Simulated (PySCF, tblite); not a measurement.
# C5H6O2: tautomers, NMR shifts, electronic excitations, part 2 of 4

tblite 0.8.0 and PySCF 2.14.0. Atoms count from 0.

### Step 12. Single point (C5H6O2, C/C=C/C(=O)C=O): PBE0-D3(BJ)/def2-TZVP

Geometry: PBE0-D3(BJ)/def2-SVP.

The job: settings as JSON, then the geometry in Å.

```
{"job": {"kind": "sp", "xc": "PBE0", "basis": "def2-TZVP", "d3": "d3bj", "grid": 2}, "charge": 0, "multiplicity": 1}
C      2.297068     0.203944     0.481785
C      1.054558     0.011122    -0.305633
C     -0.195217     0.020543     0.185762
C     -1.348984    -0.184601    -0.700310
O     -1.300215    -0.372690    -1.898164
C     -2.727452    -0.156811    -0.040277
O     -2.902664     0.015448     1.134237
H      2.092272     0.380636     1.546697
H      2.952133    -0.678733     0.389601
H      2.876995     1.054481     0.086225
H      1.156285    -0.155013    -1.386139
H     -0.405872     0.178340     1.247152
H     -3.558474    -0.315527    -0.771927
```

The program printed:

```text
coarse grid: 11328 points
cycle   1  E = -344.0912059546  dE =  1.065e+00  |g| = 1.049e+00  |ddm| = 2.912e+00
cycle   2  E = -343.3283601694  dE =  7.628e-01  |g| = 2.274e+00  |ddm| = 4.829e+00
cycle   3  E = -344.3027434323  dE = -9.744e-01  |g| = 1.358e-01  |ddm| = 3.802e+00
cycle   4  E = -344.3054409918  dE = -2.698e-03  |g| = 9.689e-02  |ddm| = 2.270e-01
cycle   5  E = -344.3071948622  dE = -1.754e-03  |g| = 4.289e-02  |ddm| = 1.052e-01
cycle   6  E = -344.3075399486  dE = -3.451e-04  |g| = 8.626e-03  |ddm| = 4.526e-02
cycle   7  E = -344.3075520208  dE = -1.207e-05  |g| = 3.450e-03  |ddm| = 1.121e-02
cycle   8  E = -344.3075543361  dE = -2.315e-06  |g| = 1.290e-03  |ddm| = 4.109e-03
final grid: 110688 points
cycle   9  E = -344.2962869425  dE = -3.279e-05  |g| = 1.357e-02  |ddm| = 8.257e-02
cycle  10  E = -344.2961824799  dE =  1.045e-04  |g| = 2.706e-02  |ddm| = 3.575e-02
cycle  11  E = -344.2963217039  dE = -1.392e-04  |g| = 2.121e-03  |ddm| = 2.663e-02
cycle  12  E = -344.2963225869  dE = -8.830e-07  |g| = 5.222e-04  |ddm| = 2.162e-03
cycle  13  E = -344.2963226326  dE = -4.569e-08  |g| = 2.796e-04  |ddm| = 6.616e-04
cycle  14  E = -344.2963226487  dE = -1.612e-08  |g| = 5.388e-05  |ddm| = 2.694e-04
cycle  15  E = -344.2963226493  dE = -5.518e-10  |g| = 2.396e-05  |ddm| = 7.581e-05
converged SCF energy = -344.2963226493
```

Wall time 36 s (1 thread of Intel Xeon at 2.70GHz, shared host); peak memory 0.72 GiB.

### Step 13. Single point (C₅H₆O₂, C/C=C/C(=O)C=O): PBE0-D3(BJ)/def2-TZVP in dichloromethane

Geometry: PBE0-D3(BJ)/def2-SVP.

The job, as its differences from that of step 12:

```diff
@@ -1,2 +1,2 @@
-{"job": {"kind": "sp", "xc": "PBE0", "basis": "def2-TZVP", "d3": "d3bj", "grid": 2}, "charge": 0, "multiplicity": 1}
+{"job": {"kind": "sp", "xc": "PBE0", "basis": "def2-TZVP", "d3": "d3bj", "grid": 2, "solvent": "dichloromethane"}, "charge": 0, "multiplicity": 1}
 C      2.297068     0.203944     0.481785
```

The program printed:

```text
final grid: 110688 points
cycle   1  E = -344.3040067981  dE = -4.396e-04  |g| = 5.034e-02  |ddm| = 2.409e-01
cycle   2  E = -344.3026408876  dE =  1.366e-03  |g| = 1.007e-01  |ddm| = 1.645e-01
cycle   3  E = -344.3044858964  dE = -1.845e-03  |g| = 3.790e-03  |ddm| = 9.762e-02
cycle   4  E = -344.3044877372  dE = -1.841e-06  |g| = 2.879e-03  |ddm| = 4.567e-03
cycle   5  E = -344.3044896126  dE = -1.875e-06  |g| = 5.081e-04  |ddm| = 2.623e-03
cycle   6  E = -344.3044896531  dE = -4.044e-08  |g| = 3.338e-04  |ddm| = 1.328e-03
cycle   7  E = -344.3044896725  dE = -1.945e-08  |g| = 1.095e-04  |ddm| = 4.142e-04
cycle   8  E = -344.3044896751  dE = -2.538e-09  |g| = 2.415e-05  |ddm| = 1.174e-04
converged SCF energy = -344.3044896751
```

Run time: 35 s. Hardware: 1 thread of Intel Xeon at 2.70GHz, shared host; peak memory 0.9 GiB.

### Step 14. Single point (C₅H₆O₂, C/C=C/C(=O)C=O): PBE0-D3(BJ)/def2-TZVP in 1,4-dioxane

Geometry: PBE0-D3(BJ)/def2-SVP.

The job, as its differences from that of step 13:

```diff
@@ -1,2 +1,2 @@
-{"job": {"kind": "sp", "xc": "PBE0", "basis": "def2-TZVP", "d3": "d3bj", "grid": 2, "solvent": "dichloromethane"}, "charge": 0, "multiplicity": 1}
+{"job": {"kind": "sp", "xc": "PBE0", "basis": "def2-TZVP", "d3": "d3bj", "grid": 2, "solvent": "1,4-dioxane"}, "charge": 0, "multiplicity": 1}
 C      2.297068     0.203944     0.481785
```

The program printed:

```text
final grid: 110688 points
cycle   1  E = -344.3004469969  dE = -1.118e-04  |g| = 2.875e-02  |ddm| = 1.352e-01
cycle   2  E = -344.2999635708  dE =  4.834e-04  |g| = 5.909e-02  |ddm| = 1.003e-01
cycle   3  E = -344.3006072341  dE = -6.437e-04  |g| = 2.424e-03  |ddm| = 5.881e-02
cycle   4  E = -344.3006081227  dE = -8.886e-07  |g| = 1.655e-03  |ddm| = 2.835e-03
cycle   5  E = -344.3006087244  dE = -6.017e-07  |g| = 2.702e-04  |ddm| = 1.378e-03
cycle   6  E = -344.3006087352  dE = -1.082e-08  |g| = 1.871e-04  |ddm| = 7.102e-04
cycle   7  E = -344.3006087410  dE = -5.841e-09  |g| = 7.046e-05  |ddm| = 2.370e-04
converged SCF energy = -344.3006087410
```

Wall time 27 s (1 thread of Intel Xeon at 2.70GHz, shared host); peak memory 0.9 GiB.

### Step 15. Single point (C5H6O2, C/C=C/C(=O)C=O): PBE0-D3(BJ)/def2-TZVP in water

Geometry: PBE0-D3(BJ)/def2-SVP.

The job, as its differences from that of step 14:

```diff
@@ -1,2 +1,2 @@
-{"job": {"kind": "sp", "xc": "PBE0", "basis": "def2-TZVP", "d3": "d3bj", "grid": 2, "solvent": "1,4-dioxane"}, "charge": 0, "multiplicity": 1}
+{"job": {"kind": "sp", "xc": "PBE0", "basis": "def2-TZVP", "d3": "d3bj", "grid": 2, "solvent": "water"}, "charge": 0, "multiplicity": 1}
 C      2.297068     0.203944     0.481785
```

The program printed:

```text
final grid: 110688 points
cycle   1  E = -344.3052753398  dE = -6.131e-04  |g| = 5.736e-02  |ddm| = 2.764e-01
cycle   2  E = -344.3035527732  dE =  1.723e-03  |g| = 1.137e-01  |ddm| = 1.837e-01
cycle   3  E = -344.3058944893  dE = -2.342e-03  |g| = 4.202e-03  |ddm| = 1.092e-01
cycle   4  E = -344.3058966567  dE = -2.167e-06  |g| = 3.308e-03  |ddm| = 5.423e-03
cycle   5  E = -344.3058991511  dE = -2.494e-06  |g| = 6.059e-04  |ddm| = 3.178e-03
cycle   6  E = -344.3058992117  dE = -6.058e-08  |g| = 3.805e-04  |ddm| = 1.552e-03
cycle   7  E = -344.3058992372  dE = -2.558e-08  |g| = 1.204e-04  |ddm| = 4.730e-04
cycle   8  E = -344.3058992403  dE = -3.049e-09  |g| = 2.742e-05  |ddm| = 1.380e-04
converged SCF energy = -344.3058992403
```

Run time: 28 s. Hardware: 1 thread of Intel Xeon at 2.70GHz, shared host; peak memory 0.9 GiB.

### Step 16. Geometry optimisation with GFN2-xTB

This step treats C₅H₆O₂, `C=C/C=C(\O)C=O`.

The job: settings as JSON, then the geometry in Å.

```
{"job": {"kind": "relax", "xc": "GFN2-xTB", "basis": "xTB"}, "charge": 0, "multiplicity": 1}
C      2.570000     0.329000     0.580200
C      1.392200    -0.310600     0.367100
C      0.171500     0.341900     0.100200
C     -1.016400    -0.267500    -0.123800
O     -1.119200    -1.666200    -0.031500
C     -2.238900     0.540300    -0.407000
O     -2.235000     1.770200    -0.482600
H      2.631800     1.426400     0.540400
H      3.475500    -0.217600     0.801700
H      1.383700    -1.408700     0.457200
H      0.181400     1.433100     0.033300
H     -2.044300    -1.929600    -0.214600
H     -3.161000    -0.039800    -0.534600
```

The program printed:

```text
step      E/eV     max force
  0    -593.55412    1.912
  1    -593.63578    2.083
  2    -593.67106    0.586
  3    -593.67980    0.310
  4    -593.68391    0.176
  5    -593.68575    0.151
  6    -593.68758    0.131
  7    -593.69100    0.121
  8    -593.69213    0.085
  9    -593.69274    0.068
 10    -593.69316    0.057
 11    -593.69350    0.049
 12    -593.69368    0.041
 13    -593.69380    0.035
 14    -593.69394    0.036
 15    -593.69409    0.039
 16    -593.69419    0.028
 17    -593.69426    0.022
 18    -593.69432    0.024
 19    -593.69437    0.020
 20    -593.69440    0.013
 21    -593.69442    0.011
 22    -593.69443    0.012
 23    -593.69444    0.011
 24    -593.69445    0.009
```

Step by step:

| step | energy from step 0 (eV) | largest force (eV/Å) |
| --- | --- | --- |
| 0 | 0.0000 | 1.9120 |
| 1 | -0.0817 | 2.0831 |
| 2 | -0.1169 | 0.5857 |
| 3 | -0.1257 | 0.3096 |
| 4 | -0.1298 | 0.1759 |
| 5 | -0.1316 | 0.1510 |
| 6 | -0.1335 | 0.1311 |
| 7 | -0.1369 | 0.1207 |
| 8 | -0.1380 | 0.0850 |
| 9 | -0.1386 | 0.0683 |
| 10 | -0.1390 | 0.0569 |
| 11 | -0.1394 | 0.0495 |
| 12 | -0.1396 | 0.0407 |
| 13 | -0.1397 | 0.0348 |
| 14 | -0.1398 | 0.0356 |
| 15 | -0.1400 | 0.0392 |
| 16 | -0.1401 | 0.0280 |
| 17 | -0.1401 | 0.0222 |
| 18 | -0.1402 | 0.0238 |
| 19 | -0.1403 | 0.0197 |
| 20 | -0.1403 | 0.0130 |
| 21 | -0.1403 | 0.0112 |
| 22 | -0.1403 | 0.0117 |
| 23 | -0.1403 | 0.0111 |
| 24 | -0.1403 | 0.0091 |

Distances of close pairs at the start and the end, largest changes first:

| bond | before (Å) | after (Å) | change (Å) |
| --- | --- | --- | --- |
| C3–O4 | 1.406 | 1.362 | -0.044 |
| C3–C5 | 1.492 | 1.460 | -0.032 |
| C5–O6 | 1.232 | 1.207 | -0.026 |
| C0–C1 | 1.357 | 1.334 | -0.023 |
| C1–C2 | 1.410 | 1.432 | +0.022 |
| C0–H7 | 1.100 | 1.078 | -0.022 |
| C1–H9 | 1.102 | 1.081 | -0.021 |
| C5–H12 | 1.097 | 1.115 | +0.018 |

The next job starts from the end point, and lists it.

### Step 17. Vibrational analysis with GFN2-xTB

The job: settings as JSON, then the geometry in Å.

```
{"job": {"kind": "ir", "xc": "GFN2-xTB", "basis": "xTB"}, "charge": 0, "multiplicity": 1}
C      2.559298     0.321605     0.583071
C      1.407977    -0.322351     0.386609
C      0.178746     0.352310     0.095934
C     -1.012963    -0.261346    -0.106155
O     -1.137292    -1.615886    -0.047032
C     -2.206160     0.529741    -0.394390
O     -2.253062     1.732129    -0.484123
H      2.615862     1.396429     0.530404
H      3.474362    -0.200563     0.801222
H      1.359042    -1.400792     0.440957
H      0.182207     1.430501     0.029588
H     -2.052796    -1.872890    -0.217088
H     -3.123996    -0.087915    -0.533045
```

The program printed:

```text
mode    cm-1     km/mol
  1     121.4      2.25
  2     130.1      2.19
  3     162.4      9.18
  4     192.7     12.45
  5     275.8      9.52
  6     378.7      2.47
  7     381.1    154.07
  8     477.7      0.13
  9     521.8      5.96
 10     644.9     32.07
 11     649.7      1.01
 12     846.7      9.98
 13     882.8     35.26
 14     890.5      7.57
 15     913.4      0.04
 16     983.6     25.74
 17    1015.0     25.54
 18    1134.1    131.56
 19    1200.3      0.03
 20    1219.8     70.14
 21    1277.2    117.96
 22    1319.5    200.86
 23    1388.9     50.10
 24    1406.8     23.39
 25    1594.1    234.64
 26    1637.5      2.60
 27    1735.9    292.61
 28    2685.1    186.50
 29    3078.7      3.71
 30    3094.1      7.87
 31    3104.3     15.74
 32    3138.9     32.21
 33    3486.4     48.93
ZPE 251.037  H(298)-E 273.563  G(298)-E 167.741 kJ/mol  S 354.93 J/(mol K)
```

The strongest bands and the atoms that carry them (share of the mass-weighted mode):

| cm⁻¹ | km/mol | atoms |
| --- | --- | --- |
| 381 | 154.1 | H11 87 % |
| 1134 | 131.6 | H11 44 %, C3 20 %, H10 13 % |
| 1220 | 70.1 | H10 30 %, H11 26 %, H9 13 % |
| 1277 | 118.0 | H9 41 %, C3 13 %, H11 11 % |
| 1320 | 200.9 | C3 35 %, H10 17 %, H12 14 %, O4 11 % |
| 1594 | 234.6 | C3 40 %, C2 39 % |
| 1736 | 292.6 | C5 56 %, O6 35 % |
| 2685 | 186.5 | H12 94 % |

### Step 18. Optimising the geometry at PBE0-D3(BJ)/def2-SVP

This step treats C5H6O2, `C=C/C=C(\O)C=O`.

The job, as its differences from that of step 17:

```diff
@@ -1,2 +1,2 @@
-{"job": {"kind": "ir", "xc": "GFN2-xTB", "basis": "xTB"}, "charge": 0, "multiplicity": 1}
+{"job": {"xc": "PBE0", "basis": "def2-SVP", "d3": "d3bj", "grid": 1, "kind": "geom"}, "charge": 0, "multiplicity": 1}
 C      2.559298     0.321605     0.583071
```

The program printed:

```text
step   0  E = -343.89940545  max force = 0.012161
step   1  E = -343.90064040  max force = 0.001804
step   2  E = -343.90053328  max force = 0.001636
step   3  E = -343.90067207  max force = 0.000864
step   4  E = -343.90067990  max force = 0.000651
step   5  E = -343.90067484  max force = 0.000148
step   6  E = -343.90067666  max force = 0.000116
step   7  E = -343.90067671  max force = 0.000092
optimisation converged
```

Run time: 69 s. Hardware: 1 thread of Intel Xeon at 2.70GHz, shared host; peak memory 0.72 GiB.

The steps of the relaxation: (the energy doesn't fall at every step)

| step | energy from step 0 (eV) | largest force component (eV/Å) |
| --- | --- | --- |
| 0 | 0.0000 | 0.6253 |
| 1 | -0.0336 | 0.0928 |
| 2 | -0.0307 | 0.0841 |
| 3 | -0.0345 | 0.0444 |
| 4 | -0.0347 | 0.0335 |
| 5 | -0.0345 | 0.0076 |
| 6 | -0.0346 | 0.0060 |
| 7 | -0.0346 | 0.0047 |

Distances of close pairs at the start and the end, largest changes first:

| bond | before (Å) | after (Å) | change (Å) |
| --- | --- | --- | --- |
| C0–H7 | 1.078 | 1.094 | +0.017 |
| C0–H8 | 1.076 | 1.092 | +0.016 |
| C3–C5 | 1.460 | 1.476 | +0.016 |
| C1–H9 | 1.081 | 1.095 | +0.014 |
| C5–H12 | 1.115 | 1.128 | +0.013 |
| C2–H10 | 1.080 | 1.094 | +0.013 |
| C3–O4 | 1.362 | 1.350 | -0.012 |
| C0–C1 | 1.334 | 1.344 | +0.010 |

The final coordinates are the input of the step that follows.

| at the end point | value |
| --- | --- |
| point group (found at 0.08 Å tolerance) | Cs |
| rotational constants (GHz, main isotopes) | 5.006, 1.594, 1.209 |
| dipole moment (D) | 2.13 |

### Step 19. Single point (C5H6O2, C=C/C=C(\O)C=O): PBE0-D3(BJ)/def2-TZVP

Geometry: PBE0-D3(BJ)/def2-SVP.

The job: settings as JSON, then the geometry in Å.

```
{"job": {"kind": "sp", "xc": "PBE0", "basis": "def2-TZVP", "d3": "d3bj", "grid": 2}, "charge": 0, "multiplicity": 1}
C      2.585232     0.363853     0.540332
C      1.423928    -0.291524     0.372134
C      0.173148     0.361752     0.080988
C     -1.009964    -0.277211    -0.081560
O     -1.121699    -1.618459     0.022497
C     -2.238781     0.484079    -0.380771
O     -2.316640     1.679103    -0.503897
H      2.639358     1.454041     0.462979
H      3.512941    -0.168908     0.760482
H      1.398544    -1.382666     0.456356
H      0.138552     1.449800    -0.022512
H     -2.038596    -1.877767    -0.128822
H     -3.151641    -0.169733    -0.493172
```

The program printed:

```text
coarse grid: 11328 points
cycle   1  E = -344.1222985069  dE =  1.123e+00  |g| = 9.510e-01  |ddm| = 2.947e+00
cycle   2  E = -343.5582119693  dE =  5.641e-01  |g| = 1.949e+00  |ddm| = 7.605e+00
cycle   3  E = -344.2840899444  dE = -7.259e-01  |g| = 2.496e-01  |ddm| = 6.244e+00
cycle   4  E = -344.2950795846  dE = -1.099e-02  |g| = 1.096e-01  |ddm| = 4.437e-01
cycle   5  E = -344.2971929967  dE = -2.113e-03  |g| = 2.724e-02  |ddm| = 1.858e-01
cycle   6  E = -344.2973563717  dE = -1.634e-04  |g| = 7.693e-03  |ddm| = 3.772e-02
cycle   7  E = -344.2973665599  dE = -1.019e-05  |g| = 3.856e-03  |ddm| = 1.428e-02
cycle   8  E = -344.2973699618  dE = -3.402e-06  |g| = 9.190e-04  |ddm| = 5.110e-03
final grid: 110688 points
cycle   9  E = -344.2858256767  dE = -4.306e-05  |g| = 1.240e-02  |ddm| = 9.697e-02
cycle  10  E = -344.2857371394  dE =  8.854e-05  |g| = 2.426e-02  |ddm| = 4.673e-02
cycle  11  E = -344.2858559354  dE = -1.188e-04  |g| = 2.253e-03  |ddm| = 3.770e-02
cycle  12  E = -344.2858569112  dE = -9.758e-07  |g| = 5.168e-04  |ddm| = 4.151e-03
cycle  13  E = -344.2858569482  dE = -3.708e-08  |g| = 2.589e-04  |ddm| = 7.688e-04
cycle  14  E = -344.2858569615  dE = -1.328e-08  |g| = 6.508e-05  |ddm| = 2.895e-04
cycle  15  E = -344.2858569624  dE = -9.021e-10  |g| = 2.095e-05  |ddm| = 5.962e-05
converged SCF energy = -344.2858569624
```

It took 26 s on 1 thread of Intel Xeon at 2.70GHz, shared host; peak memory 0.74 GiB.

### Step 20. Single point (C5H6O2, C=C/C=C(\O)C=O): PBE0-D3(BJ)/def2-TZVP in dichloromethane

Geometry: PBE0-D3(BJ)/def2-SVP.

The job, as its differences from that of step 19:

```diff
@@ -1,2 +1,2 @@
-{"job": {"kind": "sp", "xc": "PBE0", "basis": "def2-TZVP", "d3": "d3bj", "grid": 2}, "charge": 0, "multiplicity": 1}
+{"job": {"kind": "sp", "xc": "PBE0", "basis": "def2-TZVP", "d3": "d3bj", "grid": 2, "solvent": "dichloromethane"}, "charge": 0, "multiplicity": 1}
 C      2.585232     0.363853     0.540332
```

The program printed:

```text
final grid: 110688 points
cycle   1  E = -344.2966833817  dE = -9.414e-04  |g| = 5.548e-02  |ddm| = 5.186e-01
cycle   2  E = -344.2951858472  dE =  1.498e-03  |g| = 1.077e-01  |ddm| = 2.387e-01
cycle   3  E = -344.2972909479  dE = -2.105e-03  |g| = 6.147e-03  |ddm| = 1.444e-01
cycle   4  E = -344.2972982317  dE = -7.284e-06  |g| = 2.696e-03  |ddm| = 9.927e-03
cycle   5  E = -344.2972998855  dE = -1.654e-06  |g| = 1.052e-03  |ddm| = 3.397e-03
cycle   6  E = -344.2973001380  dE = -2.525e-07  |g| = 3.127e-04  |ddm| = 1.854e-03
cycle   7  E = -344.2973001589  dE = -2.084e-08  |g| = 1.006e-04  |ddm| = 4.956e-04
cycle   8  E = -344.2973001607  dE = -1.862e-09  |g| = 2.772e-05  |ddm| = 1.307e-04
converged SCF energy = -344.2973001607
```

Wall time 27 s (1 thread of Intel Xeon at 2.70GHz, shared host); peak memory 0.8 GiB.

### Step 21. Single point (C₅H₆O₂, C=C/C=C(\O)C=O): PBE0-D3(BJ)/def2-TZVP in 1,4-dioxane

Geometry: PBE0-D3(BJ)/def2-SVP.

The job, as its differences from that of step 20:

```diff
@@ -1,2 +1,2 @@
-{"job": {"kind": "sp", "xc": "PBE0", "basis": "def2-TZVP", "d3": "d3bj", "grid": 2, "solvent": "dichloromethane"}, "charge": 0, "multiplicity": 1}
+{"job": {"kind": "sp", "xc": "PBE0", "basis": "def2-TZVP", "d3": "d3bj", "grid": 2, "solvent": "1,4-dioxane"}, "charge": 0, "multiplicity": 1}
 C      2.585232     0.363853     0.540332
```

The program printed:

```text
final grid: 110688 points
cycle   1  E = -344.2913007302  dE = -1.916e-04  |g| = 3.219e-02  |ddm| = 2.806e-01
cycle   2  E = -344.2907253442  dE =  5.754e-04  |g| = 6.548e-02  |ddm| = 1.640e-01
cycle   3  E = -344.2915095244  dE = -7.842e-04  |g| = 3.680e-03  |ddm| = 9.392e-02
cycle   4  E = -344.2915122549  dE = -2.730e-06  |g| = 1.551e-03  |ddm| = 6.368e-03
cycle   5  E = -344.2915128134  dE = -5.586e-07  |g| = 5.179e-04  |ddm| = 1.894e-03
cycle   6  E = -344.2915128753  dE = -6.191e-08  |g| = 1.424e-04  |ddm| = 7.803e-04
cycle   7  E = -344.2915128796  dE = -4.302e-09  |g| = 5.172e-05  |ddm| = 2.393e-04
converged SCF energy = -344.2915128796
```

It took 29 s on 1 thread of Intel Xeon at 2.70GHz, shared host; peak memory 0.96 GiB.

### Step 22. Single point (C5H6O2, C=C/C=C(\O)C=O): PBE0-D3(BJ)/def2-TZVP in water

Geometry: PBE0-D3(BJ)/def2-SVP.

The job, as its differences from that of step 21:

```diff
@@ -1,2 +1,2 @@
-{"job": {"kind": "sp", "xc": "PBE0", "basis": "def2-TZVP", "d3": "d3bj", "grid": 2, "solvent": "1,4-dioxane"}, "charge": 0, "multiplicity": 1}
+{"job": {"kind": "sp", "xc": "PBE0", "basis": "def2-TZVP", "d3": "d3bj", "grid": 2, "solvent": "water"}, "charge": 0, "multiplicity": 1}
 C      2.585232     0.363853     0.540332
```

The program printed:

```text
final grid: 110688 points
cycle   1  E = -344.2988053047  dE = -1.406e-03  |g| = 6.291e-02  |ddm| = 6.020e-01
cycle   2  E = -344.2969763939  dE =  1.829e-03  |g| = 1.201e-01  |ddm| = 2.544e-01
cycle   3  E = -344.2995851811  dE = -2.609e-03  |g| = 6.968e-03  |ddm| = 1.573e-01
cycle   4  E = -344.2995944098  dE = -9.229e-06  |g| = 3.138e-03  |ddm| = 1.145e-02
cycle   5  E = -344.2995966499  dE = -2.240e-06  |g| = 1.290e-03  |ddm| = 4.128e-03
cycle   6  E = -344.2995970302  dE = -3.803e-07  |g| = 3.855e-04  |ddm| = 2.347e-03
cycle   7  E = -344.2995970619  dE = -3.169e-08  |g| = 1.158e-04  |ddm| = 5.954e-04
cycle   8  E = -344.2995970643  dE = -2.476e-09  |g| = 3.186e-05  |ddm| = 1.453e-04
converged SCF energy = -344.2995970643
```

Run time: 35 s. Hardware: 1 thread of Intel Xeon at 2.70GHz, shared host; peak memory 0.96 GiB.

[end of part 2 of 4]
